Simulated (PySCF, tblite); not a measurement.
**C₂H₁₃NSeSi₃: geometry, infrared bands and NMR shifts**

Wanted: the infrared bands and NMR shifts of C₂H₁₃NSeSi₃ (`C[Si@](N)([SiH3])[Se]C[SiH3]`), by calculation.

Programs: tblite 0.8.0 and PySCF 2.14.0, with density-fitted response routines of our own. Each step states its level of theory. These are calculated values for one molecule in the gas phase, unless marked as measured. Atoms are numbered from 0 throughout.

**1. Starting geometry**

20 atoms, charge 0, multiplicity 1; geometry from: force field or distance geometry start.

Bonds of the start (Å): C0–Si1 1.86, Si1–N2 1.77, Si1–Si3 2.23, Si1–Se4 2.29, Se4–C5 1.95, C5–Si6 1.87, C0–H7 1.12, C0–H8 1.11, C0–H9 1.11, N2–H10 1.05, N2–H11 1.05, Si3–H12 1.48, Si3–H13 1.48, Si3–H14 1.46, C5–H15 1.10, C5–H16 1.11, Si6–H17 1.47, Si6–H18 1.46, Si6–H19 1.47.

**2. Relaxing the molecule with GFN2-xTB**

The job: settings as JSON, then the geometry in Å.

```
{"job": {"kind": "relax", "xc": "GFN2-xTB", "basis": "xTB"}, "charge": 0, "multiplicity": 1}
C     -2.504900     0.442100     1.455200
Si    -1.109400    -0.114700     0.359900
N     -1.636200    -0.162800    -1.332300
Si    -0.477800    -2.159600     0.994500
Se     0.639900     1.337200     0.604200
C      1.648800     0.495700    -0.839200
Si     3.269500     1.405600    -1.064000
H     -2.827400     1.465900     1.151500
H     -3.359800    -0.262000     1.353700
H     -2.182500     0.466600     2.517700
H     -1.965600     0.804900    -1.576000
H     -2.493700    -0.775700    -1.369500
H     -1.640900    -3.068000     0.944900
H      0.030100    -2.115100     2.380800
H      0.576600    -2.653200     0.111200
H      1.077900     0.543900    -1.772900
H      1.869600    -0.557500    -0.576600
H      4.039500     1.337500     0.189900
H      4.036700     0.772300    -2.135900
H      3.004400     2.807600    -1.400200
```

Command:

```console
$ OMP_NUM_THREADS=1 python probes_run.py task.json out
```

The driver reads the jobs from task.json and runs them one after another.

Log:

```text
step      E/eV     max force
  0    -603.86010    1.804
  1    -604.02163    0.754
  2    -604.07065    0.532
  3    -604.10133    0.534
  4    -604.15040    0.477
  5    -604.17328    0.333
  6    -604.19042    0.378
  7    -604.20701    0.476
  8    -604.22371    0.510
  9    -604.23975    0.339
 10    -604.25280    0.238
 11    -604.26123    0.205
 12    -604.26634    0.259
 13    -604.27066    0.215
 14    -604.27438    0.114
 15    -604.27732    0.132
 16    -604.28050    0.208
 17    -604.28474    0.240
 18    -604.28927    0.213
 19    -604.29276    0.119
 20    -604.29471    0.080
 21    -604.29569    0.079
 22    -604.29642    0.088
 23    -604.29719    0.081
 24    -604.29801    0.073
 25    -604.29884    0.072
 26    -604.29957    0.077
 27    -604.30021    0.065
 28    -604.30085    0.087
 29    -604.30155    0.094
 30    -604.30217    0.060
 31    -604.30258    0.045
 32    -604.30285    0.041
 33    -604.30317    0.060
 34    -604.30360    0.066
 35    -604.30409    0.047
 36    -604.30453    0.057
 37    -604.30487    0.055
 38    -604.30512    0.038
 39    -604.30533    0.031
 40    -604.30551    0.029
 41    -604.30569    0.035
 42    -604.30589    0.035
 43    -604.30610    0.033
 44    -604.30628    0.026
 45    -604.30641    0.024
 46    -604.30653    0.032
 47    -604.30669    0.035
 48    -604.30685    0.037
 49    -604.30697    0.023
 50    -604.30704    0.023
 51    -604.30709    0.020
 52    -604.30714    0.017
 53    -604.30721    0.023
 54    -604.30728    0.028
 55    -604.30737    0.027
 56    -604.30746    0.023
 57    -604.30756    0.024
 58    -604.30768    0.025
 59    -604.30783    0.036
 60    -604.30800    0.037
 61    -604.30815    0.032
 62    -604.30829    0.032
 63    -604.30846    0.031
 64    -604.30869    0.050
 65    -604.30898    0.047
 66    -604.30921    0.035
 67    -604.30933    0.033
 68    -604.30942    0.025
 69    -604.30952    0.027
 70    -604.30967    0.041
 71    -604.30983    0.052
 72    -604.30998    0.044
 73    -604.31009    0.022
 74    -604.31017    0.019
 75    -604.31024    0.027
 76    -604.31032    0.038
 77    -604.31043    0.037
 78    -604.31054    0.031
 79    -604.31064    0.028
 80    -604.31071    0.019
 81    -604.31078    0.023
 82    -604.31086    0.020
 83    -604.31096    0.032
 84    -604.31108    0.036
 85    -604.31121    0.035
 86    -604.31139    0.048
 87    -604.31163    0.049
 88    -604.31190    0.033
 89    -604.31207    0.022
 90    -604.31214    0.019
 91    -604.31219    0.017
 92    -604.31227    0.020
 93    -604.31238    0.023
 94    -604.31253    0.018
 95    -604.31266    0.030
 96    -604.31277    0.021
 97    -604.31291    0.022
 98    -604.31311    0.024
 99    -604.31322    0.027
100    -604.31347    0.030
101    -604.31369    0.031
102    -604.31397    0.034
103    -604.31418    0.026
104    -604.31429    0.017
105    -604.31435    0.017
106    -604.31445    0.022
107    -604.31460    0.031
108    -604.31477    0.042
109    -604.31489    0.029
110    -604.31498    0.022
111    -604.31504    0.021
112    -604.31516    0.027
113    -604.31530    0.043
114    -604.31548    0.048
115    -604.31563    0.040
116    -604.31574    0.027
117    -604.31581    0.015
118    -604.31586    0.017
119    -604.31592    0.027
120    -604.31600    0.038
121    -604.31612    0.040
122    -604.31626    0.028
123    -604.31641    0.025
124    -604.31654    0.031
125    -604.31670    0.038
126    -604.31693    0.044
127    -604.31722    0.036
128    -604.31746    0.040
129    -604.31766    0.041
130    -604.31785    0.030
131    -604.31800    0.018
132    -604.31807    0.015
133    -604.31814    0.013
134    -604.31817    0.013
135    -604.31820    0.015
136    -604.31822    0.018
137    -604.31826    0.017
138    -604.31830    0.011
139    -604.31834    0.013
140    -604.31839    0.017
141    -604.31844    0.024
142    -604.31850    0.026
143    -604.31857    0.022
144    -604.31862    0.022
145    -604.31867    0.018
146    -604.31870    0.014
147    -604.31873    0.011
148    -604.31875    0.009
```

Step by step: (not every step is listed)

```csv
step,energy from step 0 (eV),largest force (eV/Å)
0,0.0000,1.8035
1,-0.1615,0.7543
2,-0.2106,0.5319
3,-0.2412,0.5342
4,-0.2903,0.4772
5,-0.3132,0.3335
6,-0.3303,0.3776
7,-0.3469,0.4761
8,-0.3636,0.5105
21,-0.4356,0.0795
34,-0.4435,0.0655
47,-0.4466,0.0349
60,-0.4479,0.0373
73,-0.4500,0.0223
86,-0.4513,0.0477
99,-0.4531,0.0267
112,-0.4551,0.0271
125,-0.4566,0.0377
138,-0.4582,0.0114
143,-0.4585,0.0218
144,-0.4585,0.0222
145,-0.4586,0.0175
146,-0.4586,0.0138
147,-0.4586,0.0114
148,-0.4587,0.0094
```

Distances of close pairs at the start and the end, largest changes first:

| bond | before (Å) | after (Å) | change (Å) |
| --- | --- | --- | --- |
| Si1–Si3 | 2.232 | 2.328 | +0.096 |
| C0–Si1 | 1.859 | 1.913 | +0.054 |
| N2–H11 | 1.055 | 1.007 | -0.048 |
| N2–H10 | 1.051 | 1.009 | -0.041 |
| Si1–N2 | 1.773 | 1.734 | -0.039 |
| Si1–Se4 | 2.286 | 2.325 | +0.039 |
| C5–Si6 | 1.872 | 1.903 | +0.031 |
| C0–H7 | 1.116 | 1.087 | -0.028 |

The final coordinates are the input of the step that follows.

**3. Vibrational analysis with GFN2-xTB**

The job: settings as JSON, then the geometry in Å.

```
{"job": {"kind": "ir", "xc": "GFN2-xTB", "basis": "xTB"}, "charge": 0, "multiplicity": 1}
C     -2.542738     0.536011     1.579552
Si    -1.212055    -0.130350     0.377583
N     -1.656014    -0.076986    -1.297340
Si    -0.521170    -2.306354     0.835128
Se     0.493687     1.443714     0.519253
C      1.746305     0.439920    -0.623693
Si     3.255321     1.501670    -1.089087
H     -2.857728     1.539008     1.302409
H     -3.419613    -0.104664     1.580596
H     -2.162701     0.583327     2.595631
H     -1.700915     0.817942    -1.762073
H     -2.386348    -0.679309    -1.640661
H     -1.690034    -3.144456     1.118089
H      0.367200    -2.397798     1.996055
H      0.186493    -2.932727    -0.285197
H      1.183541     0.131108    -1.503536
H      2.036251    -0.452299    -0.068399
H      3.943046     1.929905     0.127929
H      4.129011     0.652941    -1.905690
H      2.803312     2.660073    -1.859583
```

Log:

```text
mode    cm-1     km/mol
  1      20.9      0.66
  2      42.5      0.85
  3      46.2      0.17
  4      64.4      0.73
  5      89.1      0.05
  6      95.6      1.48
  7     114.8      1.54
  8     117.9      0.96
  9     149.1      0.99
 10     151.6      3.62
 11     177.3      5.61
 12     191.3      8.45
 13     205.7     27.62
 14     298.8     45.20
 15     435.1     12.54
 16     441.4     22.87
 17     454.2     16.51
 18     472.9      7.83
 19     492.5    117.77
 20     500.4     40.40
 21     613.3     78.15
 22     703.3     63.33
 23     719.9     19.70
 24     751.5     14.54
 25     766.3    248.29
 26     769.7    527.79
 27     771.9     21.80
 28     778.8    366.32
 29     784.3    519.94
 30     792.6     18.92
 31     797.4    123.34
 32     811.1     99.30
 33     827.4    104.57
 34     877.4    178.90
 35    1037.3     10.98
 36    1128.7      6.81
 37    1363.2     13.10
 38    1423.4     17.33
 39    1479.2      0.52
 40    1482.0      0.07
 41    1503.9     58.04
 42    2232.2    354.82
 43    2234.2    156.48
 44    2240.7    431.10
 45    2245.4    212.64
 46    2271.8    225.76
 47    2278.9    261.01
 48    2957.6     28.23
 49    2973.4     16.30
 50    3024.2     20.18
 51    3035.7     33.88
 52    3042.3     18.99
 53    3443.9      3.87
 54    3493.1      3.99
```

The strongest bands and the atoms that carry them (share of the mass-weighted mode):

```
cm⁻¹  km/mol                                   atoms
 766   248.3  H18 30 %, H17 20 %, H13 13 %, H14 11 %
 770   527.8                      H18 31 %, H19 23 %
 779   366.3                      H17 40 %, H19 36 %
 784   519.9  H18 25 %, H17 17 %, H19 17 %, Si6 13 %
2232   354.8                                H12 94 %
2241   431.1                                H18 93 %
2272   225.8                                H19 96 %
2279   261.0                                H17 96 %
```

**4. NMR shieldings: PBE0/pcSseg-1**

Settings changed since step 3:

```diff
@@ -1,2 +1,2 @@
-{"job": {"kind": "ir", "xc": "GFN2-xTB", "basis": "xTB"}, "charge": 0, "multiplicity": 1}
+{"job": {"kind": "nmr", "xc": "PBE0", "basis": "pcSseg-1"}, "charge": 0, "multiplicity": 1}
 C     -2.542738     0.536011     1.579552
```

With the program's defaults for keys left out, this is: GIAO PBE0/pcSseg-1 NMR shielding, non-relativistic, gas phase.

Log:

```text
coarse grid: 74184 points
cycle   1  E = -3407.6799671947  dE = -8.305e-01  |g| = 8.217e-01  |ddm| = 4.097e+00
cycle   2  E = -3407.6583044587  dE =  2.166e-02  |g| = 7.055e-01  |ddm| = 9.865e-01
cycle   3  E = -3407.7440678530  dE = -8.576e-02  |g| = 1.832e-01  |ddm| = 6.904e-01
cycle   4  E = -3407.7511688790  dE = -7.101e-03  |g| = 4.177e-02  |ddm| = 1.931e-01
cycle   5  E = -3407.7515585262  dE = -3.896e-04  |g| = 1.309e-02  |ddm| = 5.331e-02
cycle   6  E = -3407.7515991566  dE = -4.063e-05  |g| = 1.677e-03  |ddm| = 1.325e-02
cycle   7  E = -3407.7515995695  dE = -4.129e-07  |g| = 8.647e-04  |ddm| = 2.412e-03
final grid: 152096 points
cycle   8  E = -3407.7515966180  dE =  2.045e-07  |g| = 1.318e-03  |ddm| = 2.818e-03
cycle   9  E = -3407.7515959519  dE =  6.661e-07  |g| = 2.041e-03  |ddm| = 3.148e-03
cycle  10  E = -3407.7515970961  dE = -1.144e-06  |g| = 6.438e-05  |ddm| = 1.912e-03
cycle  11  E = -3407.7515970972  dE = -1.058e-09  |g| = 1.322e-05  |ddm| = 8.489e-05
cycle  12  E = -3407.7515970972  dE = -4.184e-11  |g| = 3.993e-06  |ddm| = 1.827e-05
converged SCF energy = -3407.7515970972

GIAO shielding tensors (ppm)
atom      isotropic    diamagn.    paramagn.     s11        s22        s33       span
  0 C      177.980     255.044     -77.063    167.509    173.690    192.742     25.233
  1 Si     328.107     880.367    -552.260    298.173    318.696    367.451     69.278
  2 N      239.371     318.749     -79.378    193.540    254.637    269.935     76.395
  3 Si     465.039     881.552    -416.513    443.740    468.832    482.546     38.805
  4 Se    1884.180    3005.265   -1121.085   1592.621   1779.875   2280.043    687.421
  5 C      182.549     255.782     -73.233    172.889    176.413    198.344     25.454
  6 Si     417.466     879.253    -461.786    387.432    398.623    466.344     78.912
  7 H       31.167      30.931       0.236     26.494     29.838     37.168     10.674
  8 H       31.252      29.555       1.698     26.796     28.552     38.408     11.612
  9 H       31.390      31.356       0.034     26.908     29.579     37.682     10.774
 10 H       31.075      32.919      -1.844     23.511     28.675     41.040     17.528
 11 H       31.373      31.606      -0.234     23.466     27.099     43.553     20.086
 12 H       28.290      29.612      -1.322     24.699     26.008     34.162      9.462
 13 H       28.197      30.109      -1.912     24.515     26.555     33.520      9.006
 14 H       28.109      30.416      -2.306     24.395     26.874     33.058      8.663
 15 H       29.470      33.993      -4.523     21.514     30.529     36.367     14.853
 16 H       29.998      33.752      -3.755     22.328     29.699     37.966     15.638
 17 H       27.754      28.604      -0.849     23.731     26.286     33.246      9.514
 18 H       27.459      27.818      -0.359     23.370     25.000     34.005     10.635
 19 H       27.775      28.669      -0.894     23.802     26.421     33.101      9.299
```

It took 59 s on 1 thread of Arm Neoverse V1, shared host; peak memory 1.1 GiB.

The references, computed at this level on geometries of the same kind, shield at (ppm): 1H TMS 31.72, 13C TMS 186.9, 29Si TMS 349.2, 15N NH3 267.7, 77Se Me2Se 1758. Their shielding less the atom's gives the shift. The references are single molecules in the gas phase, so shifts against H2O, NH3, PH3, H3PO4 or CFCl3 are not on the usual liquid scales and can be off by tens of ppm. Atoms listed in one row are averaged.

```
        atoms                                 environment  σ (ppm)  δ (ppm)
           C0                  methyl carbon bonded to Si    178.0      8.9
           C5                 sp3 CH2 bonded to Se and Si    182.5      4.4
H17, H18, H19           hydrogen on a silicon bonded to C    27.66     4.05
H12, H13, H14          hydrogen on a silicon bonded to Si    28.20     3.52
          H15  hydrogen on an sp3 CH2 bonded to Se and Si    29.47     2.25
          H16  hydrogen on an sp3 CH2 bonded to Se and Si    30.00     1.72
     H10, H11         hydrogen on a nitrogen bonded to Si    31.22     0.49
   H7, H8, H9    hydrogen on a methyl carbon bonded to Si    31.27     0.45
          Si1              silicon bonded to C, N, Se, Si    328.1     21.1
          Si6                    silicon bonded to C, 3 H    417.5    -68.3
          Si3                   silicon bonded to Si, 3 H    465.0   -115.9
           N2                  nitrogen bonded to Si, 2 H    239.4     28.4
          Se4                    selenium bonded to C, Si     1884     -126
```

The run also stored atomic charges by several schemes (e):

| atoms | Mulliken | IAO | Hirshfeld | ESP fit |
| --- | --- | --- | --- | --- |
| C0 | -0.62 | -0.73 | -0.22 | -0.56 |
| Si1 | 0.73 | 0.79 | 0.30 | 0.56 |
| N2 | -0.63 | -0.84 | -0.32 | -1.05 |
| Si3 | 0.18 | 0.25 | 0.20 | 0.16 |
| Se4 | -0.39 | -0.13 | -0.06 | -0.25 |
| C5 | -0.61 | -0.64 | -0.18 | -0.45 |
| Si6 | 0.54 | 0.61 | 0.31 | 0.49 |

Mayer bond orders: C0–Si1 0.92, Si1–N2 1.02, Si1–Si3 0.90, Si1–Se4 0.91, Se4–C5 1.02, C5–Si6 0.88.

**5. What came out**

| quantity | value |
| --- | --- |
| strongest single infrared mode (GFN2-xTB) | 770 cm⁻¹, 528 km/mol |
| zero-point energy (GFN2-xTB) | 86.1 kcal/mol |
| 13C shifts against TMS (PBE0/pcSseg-1) | 8.9, 4.4 ppm |
| 1H shifts against TMS (PBE0/pcSseg-1, means over atoms taken as alike) | 4.05, 3.52, 2.25, 1.72, 0.49, 0.45 ppm |
| 29Si shifts against TMS (PBE0/pcSseg-1) | 21.1, -68.3, -115.9 ppm |
| 15N shifts against NH3 (PBE0/pcSseg-1) | 28.4 ppm |
| 77Se shifts against Me2Se (PBE0/pcSseg-1) | -126 ppm |

What this shows: Over 148 steps the energy fell by 0.459 eV; of the close pairs, Si1–Si3 changed most, 2.232 to 2.328 Å. All 54 modes are real, so the xTB geometry is a minimum. Unscaled tight-binding wavenumbers are off by several per cent, some by more. Its intensities can rank the bands wrongly. At PBE0/pcSseg-1: The largest span, 687 ppm, is at Se4, where the paramagnetic term is -1121 ppm. Spin-orbit coupling is left out, which matters for shieldings and couplings at and beside the heavy atoms.
